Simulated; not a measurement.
**ZnGe3: a trial structure relaxed**

Where does ZnGe3 go from the start given, Cu3Au (L1_2) type (Pm-3m, No. 221)?

Computed with an electronic-structure code (DFT PBE, scalar-relativistic, plane waves, PAW, unless a step's input says otherwise).

1 further run of the same task is left out (it didn't finish).

## (1) The system as given

The structure is cubic, space group Pm-3m (No. 221). The conventional cell has a = 4.037 Å, b = 4.037 Å, c = 4.037 Å, α = 90.00°, β = 90.00°, γ = 90.00°. Zn (site symmetry m-3m) has 12 Ge at 2.85 Å as nearest neighbours. Ge (site symmetry 4/mmm) has 4 Zn at 2.85 Å and 8 Ge at 2.85 Å as nearest neighbours.

Structure file:

```
Zn Ge
1.0
     4.03662    0.00000    0.00000
     0.00000    4.03662    0.00000
     0.00000    0.00000    4.03662
Zn Ge
1 3
Direct
  0.00000 0.00000 0.00000
  0.00000 0.50000 0.50000
  0.50000 0.00000 0.50000
  0.50000 0.50000 0.00000
```

## (2) A first look at the start

input.yaml reads:

```yaml
crystal:
  lattice:
    - [4.036618926, 0.0, 0.0]
    - [0.0, 4.036618926, 0.0]
    - [0.0, 0.0, 4.036618926]
  atoms:
    - { symbol: Zn, position: [0.0, 0.0, 0.0] }
    - { symbol: Ge, position: [0.0, 0.5, 0.5] }
    - { symbol: Ge, position: [0.5, 0.0, 0.5] }
    - { symbol: Ge, position: [0.5, 0.5, 0.0] }
basis:
  ecutwfc: 420
kpoints:
  mp_grid: { grid: [4, 4, 4] }
hamiltonian:
  xc: pbe
scf:
  occupations: { method: gaussian, width: 0.1 }
  lower_state_search: "off"
output:
  forces: true
  stress: true
  eigenvalues: true
```

Launch:

```
$ dft run input.yaml --threads 1 --pin off --max-ram 2560MiB --backend cpu --events-out ev --progress --plain --runs-dir out
```

Output, shortened:

```text
Warning: RAYON_NUM_THREADS=1 ignored (pool sized by the plan → 1); use --threads N
[...]
Pseudopotentials: kind: paw
Pseudopotential: Zn, paw, valence charge 12, recommended cutoff 420 eV (normal), Zn.paw
Pseudopotential: Ge, paw, valence charge 14, recommended cutoff 420 eV (normal), Ge.paw
Functional definition: PBE
[...]
Crystal: 4 atoms, lattice volume = 65.774 Å³
Basis set: ecut = 420 eV, 1309 PW (Γ), exchange–correlation on 54×54×54 points (8 copies of the dense FFT grid, shifted against one another)
Bands: 33, of which v1, the nominal top of the filled ones, is band 27 counted from 1 (26 counted from 0)
Symmetry: 48 space group operations
Space group: Pm-3m (ITA 221), of the structure as read, at distance tolerance 4.0e-5 Å
k-points: 10 of 64
[...]
SCF iter   1: F=—  HF=-16202.785161 eV  |F-HF|=—  |Δ(HF+E_count)|=         —  Δρ=3.16e-3  dr2=9.58e-3  ethr=1.77e-3  ⟨swp⟩=5.5  Hψ=1290  notcnv=0
[...]
SCF iter   8: F=-16202.780911 eV  HF=-16202.780911 eV  |F-HF|=2.63e-9  |Δ(HF+E_count)|=   5.08e-8  Δρ=1.57e-6  dr2=8.79e-10  ethr=1.08e-10  ⟨swp⟩=4.0  Hψ=1076  notcnv=0
[...]
SCF converged after 8 iterations
Free energy (F): -16202.780911 eV
[...]
E sigma→0 (E₀):  -16202.779124 eV
Entropy (-TS):   -0.003573 eV (-0.893 meV/atom)
Fermi energy:    12.522860 eV
[...]
--- Forces (eV/Å), atoms counted from 1 ---
  atom   1  Zn    -0.00000000     0.00000000     0.00000000
  atom   2  Ge     0.00000000    -0.00000000    -0.00000000
  atom   3  Ge     0.00000000    -0.00000000    -0.00000000
  atom   4  Ge     0.00000000    -0.00000000     0.00000000
[...]
--- Stress (GPa, compression-positive) ---
        9.507948       0.000000       0.000000
        0.000000       9.507948       0.000000
        0.000000      -0.000000       9.507948
  P = ⅓ Tr σ = 9.5079 GPa (95.079 kbar)
--- Band table (eV; the first three rows and the last of 10) ---
[...]
```

Wall time 2.4 s (1 thread of Intel Xeon Platinum 8259CL at 2.50GHz (Skylake/Cascade Lake), shared host); peak memory 0.37 GiB.

From the probe: pressure 9.5 GPa, largest force 0.00 eV/Å, gap on this mesh none (metal). With stress or forces this large, a rough relaxation on a coarse mesh goes ahead of the careful one.

## (3) Rough relaxation on the coarse mesh

input.yaml: that of step 2 with these lines changed.

```diff
@@ -23 +23,6 @@
   eigenvalues: true
+relax:
+  adjacent_minimum: "off"
+  f_tol: 0.04
+  max_steps: 70
+  cell: { stress_tol: 0.4 }
```

Launch:

```
$ dft run input.yaml --threads 1 --pin off --max-ram 2560MiB --backend cpu --events-out ev --progress --plain --runs-dir out
```

Output:

```text
Warning: RAYON_NUM_THREADS=1 ignored (pool sized by the plan → 1); use --threads N
Engine: dft, x86_64-unknown-linux-gnu
[... 4 set-up lines as earlier in the session ...]
  parameter kappa = 0.804
  parameter beta = 0.06672455060314922
  exchange = pbe_x(kappa = kappa, mu = beta*pi^2/3)
  correlation = pbe_c(beta = beta)
Crystal: 4 atoms, lattice volume = 65.774 Å³
Basis set: ecut = 420 eV, 1309 PW (Γ), exchange–correlation on 54×54×54 points (8 copies of the dense FFT grid, shifted against one another)
Bands: 33, of which v1, the nominal top of the filled ones, is band 27 counted from 1 (26 counted from 0)
[... 2 set-up lines as earlier in the session ...]
k-points: 10 of 64
Non-local potential: Zn, projectors of the file, l = 0: 2, l = 1: 2, l = 2: 3, l = 3: 1
Non-local potential: Ge, projectors of the file, l = 0: 2, l = 1: 2, l = 2: 3, l = 3: 1
PAW form: soft (Blöchl's): semilocal exchange-correlation on the pseudo side does not see the compensation charge
PAW one-centre angular grid: Zn, 590 points (default); XC on 64 Gauss nodes
PAW one-centre angular grid: Ge, 590 points (default); XC on 64 Gauss nodes
Initial density: superposition of atomic densities (neutral atoms: chi_scale 0, normalization atom), corrected by the library's trained network
Initial wavefunctions: pseudopotential atomic-orbital guess
Functional: x = pbe(κ = 0.804, μ = 0.2195149727645171), c = pbe(β = 0.06672455060314922)
SCF iter   1: F=—  HF=-16202.785161 eV  |F-HF|=—  |Δ(HF+E_count)|=         —  Δρ=3.16e-3  dr2=9.58e-3  ethr=1.77e-3  ⟨swp⟩=5.5  Hψ=1290  notcnv=0
preconditioner: auto → Resta (q_TF=auto, 2.640 Å⁻¹)  ε∞=3.8  [insulator: Δε(μ)=0.358 eV  Ē_g=20.048 eV  σ=0.100 eV  W_gap=0.84  n_scr=18 (ndim 8)  ℏωp=33.6 eV  f_vac=0.000  D(μ)=0.81/eV (n_scr^D=0)  ε∞_Penn≈3.8]
SCF iter   2: F=—  HF=-16202.782084 eV  |F-HF|=—  |Δ(HF+E_count)|=   3.08e-3  Δρ=1.80e-3  dr2=3.03e-3  ethr=1.77e-5  ⟨swp⟩=3.0  Hψ=713  notcnv=0
SCF iter   3: F=—  HF=-16202.781521 eV  |F-HF|=—  |Δ(HF+E_count)|=   5.63e-4  Δρ=1.27e-3  dr2=7.83e-4  ethr=5.62e-6  ⟨swp⟩=2.0  Hψ=585  notcnv=0  defer=2
SCF iter   4: F=—  HF=-16202.780958 eV  |F-HF|=—  |Δ(HF+E_count)|=   5.63e-4  Δρ=2.65e-4  dr2=2.25e-5  ethr=1.45e-6  ⟨swp⟩=3.0  Hψ=601  notcnv=0
SCF iter   5: F=—  HF=-16202.780911 eV  |F-HF|=—  |Δ(HF+E_count)|=   4.77e-5  Δρ=8.68e-5  dr2=3.92e-6  ethr=4.16e-8  ⟨swp⟩=2.0  Hψ=591  notcnv=0
SCF iter   6: F=—  HF=-16202.780912 eV  |F-HF|=—  |Δ(HF+E_count)|=   1.62e-6  Δρ=5.27e-5  dr2=9.40e-7  ethr=7.26e-9  ⟨swp⟩=2.0  Hψ=589  notcnv=0
SCF iter   7: F=—  HF=-16202.780911 eV  |F-HF|=—  |Δ(HF+E_count)|=   1.38e-6  Δρ=1.35e-5  dr2=5.82e-8  ethr=1.85e-10  ⟨swp⟩=5.2  Hψ=1407  notcnv=0
SCF iter   8: F=-16202.780911 eV  HF=-16202.780911 eV  |F-HF|=2.63e-9  |Δ(HF+E_count)|=   5.08e-8  Δρ=1.57e-6  dr2=8.76e-10  ethr=1.08e-10  ⟨swp⟩=4.0  Hψ=1076  notcnv=0
SCF 1 converged in 8 iterations: F = -16202.780911 eV  dr2 = 8.76e-10
relax step   1: F+E_penalty+E_count = -16202.78091078 eV  Δ(F+E_penalty+E_count) = +0.000e0 eV  max|allowed force component| = 1.285e-28 eV/Å  Δτ_max = 0.0000 Å  P = +9.508 GPa  Ω = 65.774 Å³  (8 SCF iters, dr2 threshold 1.00e-7 eV, accepted)
Crystal: 4 atoms, lattice volume = 75.870 Å³
Basis set: ecut = 420 eV, 1503 PW (Γ), exchange–correlation on 54×54×54 points (8 copies of the dense FFT grid, shifted against one another)
Initial density: handed on by an earlier stage of this run
Initial wavefunctions: those handed on with the density
iter 1 solved again at ethr=3.54e-5 eV; its pass at ethr=3.10e-3 eV (dr2=1.91e-2 eV) is discarded
SCF iter   1: F=—  HF=-16202.964115 eV  |F-HF|=—  |Δ(HF+E_count)|=         —  Δρ=5.13e-3  dr2=1.87e-2  ethr=3.54e-5  ⟨swp⟩=2.0  Hψ=1852  notcnv=0
preconditioner: auto → Resta (q_TF=auto, 2.578 Å⁻¹)  ε∞=3.6  [insulator: Δε(μ)=0.309 eV  Ē_g=19.539 eV  σ=0.100 eV  W_gap=0.83  n_scr=26 (ndim 8)  ℏωp=31.3 eV  f_vac=0.000  D(μ)=1.35/eV (n_scr^D=6)  ε∞_Penn≈3.6]
SCF iter   2: F=—  HF=-16202.960629 eV  |F-HF|=—  |Δ(HF+E_count)|=   3.49e-3  Δρ=1.80e-3  dr2=2.64e-3  ethr=3.47e-5  ⟨swp⟩=2.0  Hψ=427  notcnv=0
SCF iter   3: F=—  HF=-16202.959738 eV  |F-HF|=—  |Δ(HF+E_count)|=   8.90e-4  Δρ=1.39e-3  dr2=1.43e-3  ethr=4.89e-6  ⟨swp⟩=2.0  Hψ=441  notcnv=0
SCF iter   4: F=—  HF=-16202.959397 eV  |F-HF|=—  |Δ(HF+E_count)|=   3.41e-4  Δρ=2.65e-4  dr2=3.06e-5  ethr=2.66e-6  ⟨swp⟩=2.0  Hψ=436  notcnv=0
SCF iter   5: F=—  HF=-16202.959365 eV  |F-HF|=—  |Δ(HF+E_count)|=   3.23e-5  Δρ=7.00e-5  dr2=2.19e-6  ethr=5.67e-8  ⟨swp⟩=2.0  Hψ=640  notcnv=0
SCF iter   6: F=-16202.959363 eV  HF=-16202.959363 eV  |F-HF|=8.86e-8  |Δ(HF+E_count)|=   2.24e-6  Δρ=1.58e-5  dr2=2.07e-7  ethr=7.41e-10  ⟨swp⟩=7.3  Hψ=1693  notcnv=0
SCF 2 converged in 6 iterations: F = -16202.959363 eV  dr2 = 2.07e-7
relax step   2: F+E_penalty+E_count = -16202.95936270 eV  Δ(F+E_penalty+E_count) = -1.785e-1 eV  max|allowed force component| = 5.654e-30 eV/Å  Δτ_max = 0.0000 Å  P = -2.166 GPa  Ω = 75.870 Å³  energy of the carried Pulay correction = -4.260e-3 eV  (6 SCF iters, dr2 threshold 4.00e-7 eV, accepted)
Crystal: 4 atoms, lattice volume = 73.769 Å³
Basis set: ecut = 420 eV, 1419 PW (Γ), exchange–correlation on 54×54×54 points (8 copies of the dense FFT grid, shifted against one another)
iter 1 solved again at ethr=6.66e-7 eV; its pass at ethr=3.10e-3 eV (dr2=3.60e-4 eV) is discarded
SCF iter   1: F=—  HF=-16202.977091 eV  |F-HF|=—  |Δ(HF+E_count)|=         —  Δρ=8.30e-4  dr2=4.21e-4  ethr=6.66e-7  ⟨swp⟩=2.0  Hψ=1788  notcnv=0
preconditioner: auto → Resta (q_TF=auto, 2.590 Å⁻¹)  ε∞=3.6  [insulator: Δε(μ)=0.327 eV  Ē_g=19.565 eV  σ=0.100 eV  W_gap=0.85  n_scr=18 (ndim 8)  ℏωp=31.8 eV  f_vac=0.000  D(μ)=1.43/eV (n_scr^D=6)  ε∞_Penn≈3.6]
SCF iter   2: F=—  HF=-16202.977020 eV  |F-HF|=—  |Δ(HF+E_count)|=   7.09e-5  Δρ=2.88e-4  dr2=5.84e-5  ethr=6.66e-7  ⟨swp⟩=2.0  Hψ=430  notcnv=0
SCF iter   3: F=—  HF=-16202.976966 eV  |F-HF|=—  |Δ(HF+E_count)|=   5.41e-5  Δρ=2.28e-4  dr2=3.24e-5  ethr=1.08e-7  ⟨swp⟩=2.0  Hψ=428  notcnv=0
SCF iter   4: F=—  HF=-16202.976958 eV  |F-HF|=—  |Δ(HF+E_count)|=   7.71e-6  Δρ=3.83e-5  dr2=6.14e-7  ethr=6.00e-8  ⟨swp⟩=2.0  Hψ=437  notcnv=0
SCF iter   5: F=-16202.976959 eV  HF=-16202.976959 eV  |F-HF|=1.21e-8  |Δ(HF+E_count)|=   5.93e-7  Δρ=7.06e-6  dr2=2.26e-8  ethr=7.41e-10  ⟨swp⟩=5.0  Hψ=1387  notcnv=0
SCF 3 converged in 5 iterations: F = -16202.976959 eV  dr2 = 2.26e-8
relax step   3: F+E_penalty+E_count = -16202.97695865 eV  Δ(F+E_penalty+E_count) = -1.760e-2 eV  max|allowed force component| = 9.590e-30 eV/Å  Δτ_max = 0.0000 Å  P = -0.368 GPa  Ω = 73.769 Å³  energy of the carried Pulay correction = -3.424e-3 eV  (5 SCF iters, dr2 threshold 4.00e-7 eV, accepted)
Basis set: ecut = 420 eV, 1419 PW (Γ), exchange–correlation on 60×60×60 points (8 copies of the dense FFT grid, shifted against one another)
Initial wavefunctions: pseudopotential atomic-orbital guess (no wavefunctions were taken with the density)
iter 1 solved again at ethr=1.77e-7 eV; its pass at ethr=3.10e-3 eV (dr2=9.54e-5 eV) is discarded
SCF iter   1: F=—  HF=-16202.965696 eV  |F-HF|=—  |Δ(HF+E_count)|=         —  Δρ=2.16e-3  dr2=7.84e-5  ethr=1.77e-7  ⟨swp⟩=2.6  Hψ=1967  notcnv=0
preconditioner: auto → Resta (q_TF=auto, 2.590 Å⁻¹)  ε∞=3.6  [insulator: Δε(μ)=0.333 eV  Ē_g=19.576 eV  σ=0.100 eV  W_gap=0.87  n_scr=18 (ndim 8)  ℏωp=31.8 eV  f_vac=0.000  D(μ)=1.43/eV (n_scr^D=6)  ε∞_Penn≈3.6]
SCF iter   2: F=—  HF=-16202.977284 eV  |F-HF|=—  |Δ(HF+E_count)|=   1.16e-2  Δρ=1.10e-3  dr2=2.46e-5  ethr=1.45e-7  ⟨swp⟩=2.0  Hψ=447  notcnv=0
SCF iter   3: F=—  HF=-16202.980901 eV  |F-HF|=—  |Δ(HF+E_count)|=   3.62e-3  Δρ=1.56e-4  dr2=5.35e-6  ethr=4.55e-8  ⟨swp⟩=2.0  Hψ=447  notcnv=0
SCF iter   4: F=—  HF=-16202.980938 eV  |F-HF|=—  |Δ(HF+E_count)|=   3.71e-5  Δρ=1.40e-5  dr2=4.91e-8  ethr=9.91e-9  ⟨swp⟩=2.0  Hψ=439  notcnv=0
SCF iter   5: F=—  HF=-16202.980939 eV  |F-HF|=—  |Δ(HF+E_count)|=   5.61e-7  Δρ=5.61e-6  dr2=1.21e-8  ethr=9.10e-11  ⟨swp⟩=3.0  Hψ=654  notcnv=0
SCF iter   6: F=—  HF=-16202.980939 eV  |F-HF|=—  |Δ(HF+E_count)|=   1.76e-8  Δρ=3.48e-6  dr2=3.47e-9  ethr=2.24e-11  ⟨swp⟩=2.7  Hψ=633  notcnv=0
SCF iter   7: F=-16202.980939 eV  HF=-16202.980939 eV  |F-HF|=1.12e-9  |Δ(HF+E_count)|=   1.80e-8  Δρ=7.76e-7  dr2=1.68e-10  ethr=4.74e-12  ⟨swp⟩=4.0  Hψ=1007  notcnv=0
SCF 4 converged in 7 iterations: F = -16202.980939 eV  dr2 = 1.68e-10
relax step   4: F+E_penalty+E_count = -16202.98093865 eV  Δ(F+E_penalty+E_count) = -3.980e-3 eV  max|allowed force component| = 1.231e-29 eV/Å  Δτ_max = 0.0000 Å  P = -0.320 GPa  Ω = 73.769 Å³  stress off target by 3.20e-1 GPa  SCF on the basis re-selected at this cell (its energy is not comparable with the rows above)  (7 SCF iters)
basis re-selected at this cell: Δ(F+E_penalty+E_count) = -3.980e-3 eV, ΔP = +0.048 GPa vs the last step (what re-selecting the basis moved, of the pressure what is left beyond the Pulay correction that the steps carried, after the strain that the cell walked since its last selection, with what the two solves' SCF thresholds leave and, on support functions, any second-order correction that the steps lacked; it is no measure of the basis error at this ecutwfc). The dense FFT grid was sized anew with the basis: this SCF ran on 30×30×30 points, the steps before it on 27×27×27, so part of this shift can come from that change (see relax.cell in the input reference). This SCF's stress stands 3.20e-1 GPa from its target on what of the cell is left free (relax.cell.stress_tol is 4.00e-1 GPa) and its largest allowed force component is 1.23e-29 eV/Å (relax.f_tol is 4.00e-2 eV/Å): within both
SCF converged after 7 iterations
Free energy (F): -16202.980939 eV
Harris-Foulkes:  -16202.980939 eV  (|F-HF|=1.12e-9)
Internal energy: -16202.973784 eV  (E = F + TS)
E sigma→0 (E₀):  -16202.977361 eV
Entropy (-TS):   -0.007155 eV (-1.789 meV/atom)
Fermi energy:    10.715214 eV
--- Per-component energies (eV) ---
  E_band       = -307.009740
  E_kinetic    = 460.280535
  E_local      = -7998.564140  (includes V_loc(G=0)·N_el)
  E_nonlocal   = 1857.610221
  E_hartree    = 3465.783150
  E_xc         = -363.550333
  E_vxc        = -244.850742  (∫ρ·V_xc dr)
  E_paw        = -7875.058740  (= ΣΔE_a)
  E_vpaw       = -1313.053396  (= ΣTr[D̂ρ^β])
  E_aug_tail   = 0.000480  (compensation charges beyond the density's cutoff)
  E_ewald      = -5749.474957
  E_smearing   = -0.007155  (= −TS)
  E_closure    = 0.000000  (closes the sum)
  Σ components = -16202.980939   (vs F -16202.980939, Δ=0.00e0)
--- Forces (eV/Å), atoms counted from 1 ---
  atom   1  Zn     0.00000000     0.00000000     0.00000000
  atom   2  Ge     0.00000000     0.00000000    -0.00000000
  atom   3  Ge     0.00000000    -0.00000000     0.00000000
  atom   4  Ge    -0.00000000     0.00000000     0.00000000
  max |Σ_I F_I| component: 1.81e-29 eV/Å
--- Stress (GPa, compression-positive) ---
       -0.319516      -0.000000       0.000000
       -0.000000      -0.319516      -0.000000
        0.000000      -0.000000      -0.319516
  P = ⅓ Tr σ = -0.3195 GPa (-3.195 kbar)
--- Band table (eV; the first three rows and the last of 10) ---
  k-point 0: bands = ["-14.0994", "-14.0994", "-14.0994", "-14.0865", "-14.0505", "-14.0505", "-14.0121", "-14.0121", "-14.0121", "-13.9878", "-13.9878", "-13.9630", "-13.9463", "-13.9463", "-13.9463", "-1.9237", "3.3030", "3.3030", "3.6063", "3.6063", "3.6063", "5.6817", "5.6817", "7.0201", "7.0201", "7.0201", "9.3331", "13.5762", "13.5762", "13.5762", "15.1976", "15.1976", "15.1976"]
  k-point 1: bands = ["-14.0965", "-14.0788", "-14.0788", "-14.0733", "-14.0488", "-14.0388", "-14.0149", "-14.0127", "-14.0127", "-13.9989", "-13.9875", "-13.9731", "-13.9686", "-13.9686", "-13.9463", "-1.4188", "2.5707", "3.3950", "3.5513", "3.5513", "3.6079", "3.8587", "5.7488", "7.6248", "7.6248", "8.2689", "11.9139", "11.9847", "11.9847", "12.0952", "13.0088", "15.0060", "15.0060"]
  k-point 2: bands = ["-14.0934", "-14.0552", "-14.0444", "-14.0363", "-14.0363", "-14.0218", "-14.0218", "-14.0208", "-14.0179", "-14.0174", "-14.0042", "-14.0042", "-13.9906", "-13.9863", "-13.9463", "-0.2915", "0.6723", "3.4903", "3.5018", "3.5018", "3.6096", "3.6907", "5.8346", "8.9556", "8.9556", "9.0861", "9.8379", "9.8379", "11.1025", "11.2197", "15.8244", "15.8244", "16.5180"]
  k-point 9: bands = ["-14.0623", "-14.0623", "-14.0623", "-14.0604", "-14.0579", "-14.0579", "-14.0579", "-13.9999", "-13.9999", "-13.9981", "-13.9981", "-13.9981", "-13.9590", "-13.9590", "-13.9590", "2.3380", "2.3380", "2.3380", "3.6591", "3.6591", "4.2670", "4.2670", "4.2670", "5.0804", "5.9708", "5.9708", "5.9708", "7.6063", "17.8169", "17.8169", "17.9516", "17.9516", "17.9516"]
--- Relaxed structure (3 steps of the walk, 3 accepted, 1 SCFs on fresh bases) ---
  F+E_penalty+E_count = -16202.98093865 eV   max|allowed force component| = 1.231e-29 eV/Å   (the final SCF, on the basis selected at the relaxed cell)
  cell:  # Å, volume = 73.7694 Å³
    - [4.1939714020659045, 1.1234591342258874e-34, 1.1555579666323415e-33]
    - [1.1234591342258874e-34, 4.1939714020659045, 3.209883240645393e-35]
    - [1.1555579666323415e-33, 3.209883240645393e-35, 4.1939714020659045]
  atoms:
    - { symbol: Zn, position: [6.107067261011989e-33, -7.315757656420707e-34, -1.2723056793774135e-34] }
    - { symbol: Ge, position: [-4.834761581634583e-33, 0.5, 0.5] }
    - { symbol: Ge, position: [0.5, 1.5903820992218363e-34, 0.5] }
    - { symbol: Ge, position: [0.5, 0.5, 3.816917038132457e-34] }
```

It took 13 s on 1 thread of Intel Xeon Platinum 8259CL at 2.50GHz (Skylake/Cascade Lake), shared host; peak memory 0.4 GiB.

Relaxation path:

```csv
step,E - E(step 1) (eV/cell),largest force component (eV/Å),pressure (GPa),volume (Å³)
1,0.0000,0.0000,9.51,65.77
2,-0.1785,0.0000,-2.17,75.87
3,-0.1960,0.0000,-0.37,73.77
4,-0.2000,0.0000,-0.32,73.77
```

Step 1 is the start. Step 4 repeats the geometry before it on a plane-wave basis chosen anew for that cell, so its energy need not be comparable with the rows above.

|  | before | after | change |
| --- | --- | --- | --- |
| a (Å) | 4.037 | 4.194 | +3.9 % |
| b (Å) | 4.037 | 4.194 | +3.9 % |
| c (Å) | 4.037 | 4.194 | +3.9 % |
| volume (Å³/atom) | 16.44 | 18.44 | +12.2 % |
| shortest distance (Å) | 2.854 | 2.966 | +3.9 % |
| space group (0.01 Å) | Pm-3m | Pm-3m | same |

Forces and stress were held to the start's 48 operations: a distortion of lower symmetry was not tested.

## (4) Relaxing cell and atoms

input.yaml reads:

```yaml
crystal:
  lattice:
    - [4.1939714021, 0.0, 0.0]
    - [0.0, 4.1939714021, 0.0]
    - [0.0, 0.0, 4.1939714021]
  atoms:
    - { symbol: Zn, position: [0.0, 0.0, 0.0] }
    - { symbol: Ge, position: [0.0, 0.5, 0.5] }
    - { symbol: Ge, position: [0.5, 0.0, 0.5] }
    - { symbol: Ge, position: [0.5, 0.5, 0.0] }
basis:
  ecutwfc: 420
kpoints:
  mp_grid: { grid: [12, 12, 12] }
hamiltonian:
  xc: pbe
scf:
  occupations: { method: gaussian, width: 0.1 }
output:
  forces: true
  stress: true
  eigenvalues: true
relax:
  adjacent_minimum: "off"
  f_tol: 0.01
  max_steps: 80
  cell: { stress_tol: 0.05 }
```

Launch:

```
$ dft run input.yaml --threads 1 --pin off --max-ram 2560MiB --backend cpu --events-out ev --progress --plain --runs-dir out
```

Output, shortened:

```text
Warning: RAYON_NUM_THREADS=1 ignored (pool sized by the plan → 1); use --threads N
[...]
[... 4 set-up lines as earlier in the session ...]
[...]
Crystal: 4 atoms, lattice volume = 73.769 Å³
Basis set: ecut = 420 eV, 1419 PW (Γ), exchange–correlation on 60×60×60 points (8 copies of the dense FFT grid, shifted against one another)
Bands: 33, of which v1, the nominal top of the filled ones, is band 27 counted from 1 (26 counted from 0)
[... 1 set-up line as earlier in the session ...]
Space group: Pm-3m (ITA 221), of the structure as read, at distance tolerance 4.2e-5 Å
k-points: 84 of 1728
[...]
SCF iter   1: F=—  HF=-16202.865699 eV  |F-HF|=—  |Δ(HF+E_count)|=         —  Δρ=7.85e-4  dr2=3.80e-4  ethr=1.77e-3  ⟨swp⟩=5.7  Hψ=11025  notcnv=0
[...]
--- Stress (GPa, compression-positive) ---
       -0.010258       0.000000       0.000000
       -0.000000      -0.010258      -0.000000
        0.000000      -0.000000      -0.010258
  P = ⅓ Tr σ = -0.0103 GPa (-0.103 kbar)
--- Band table (eV; the first three rows and the last of 84) ---
[...]
--- Relaxed structure (3 steps of the walk, 3 accepted, 1 SCFs on fresh bases) ---
  F+E_penalty+E_count = -16202.86746717 eV   max|allowed force component| = 5.358e-30 eV/Å   (the final SCF, on the basis selected at the relaxed cell)
  cell:  # Å, volume = 74.7275 Å³
    - [4.2120490264810515, 1.2839532962581572e-34, -1.925929944387236e-34]
    - [-1.2839532962581572e-34, 4.2120490264810515, -6.419766481290786e-35]
    - [-1.2839532962581572e-34, -4.81482486096809e-35, 4.2120490264810515]
  atoms:
    - { symbol: Zn, position: [4.932961764917532e-37, -1.2706113640688582e-37, 5.979347594256691e-38] }
    - { symbol: Ge, position: [-1.42009505382156e-36, 0.5, 0.5] }
    - { symbol: Ge, position: [0.5, 1.71906243336399e-37, 0.5] }
    - { symbol: Ge, position: [0.5, 0.5, -1.1958695190339694e-37] }
```

Run time: 69 s. Hardware: 1 thread of Intel Xeon Platinum 8259CL at 2.50GHz (Skylake/Cascade Lake), shared host; peak memory 0.5 GiB.

Relaxation path:

| step | energy from step 1 (eV/cell) | largest force component (eV/Å) | pressure (GPa) | volume (Å³) |
| --- | --- | --- | --- | --- |
| 1 | 0.0000 | 0.0000 | 0.83 | 73.77 |
| 2 | -0.0015 | 0.0000 | -0.36 | 75.16 |
| 3 | -0.0021 | 0.0000 | -0.01 | 74.73 |
| 4 | -0.0024 | 0.0000 | -0.01 | 74.73 |

Step 1 is the start. Step 4 repeats the geometry before it on a plane-wave basis chosen anew for that cell, so its energy need not be comparable with the rows above.

|  | before | after | change |
| --- | --- | --- | --- |
| a (Å) | 4.194 | 4.212 | +0.4 % |
| b (Å) | 4.194 | 4.212 | +0.4 % |
| c (Å) | 4.194 | 4.212 | +0.4 % |
| volume (Å³/atom) | 18.44 | 18.68 | +1.3 % |
| shortest distance (Å) | 2.966 | 2.978 | +0.4 % |
| space group (0.01 Å) | Pm-3m | Pm-3m | same |

Forces and stress were held to the start's 48 operations: a distortion of lower symmetry was not tested.

(Part 1 of 2 ends here.)
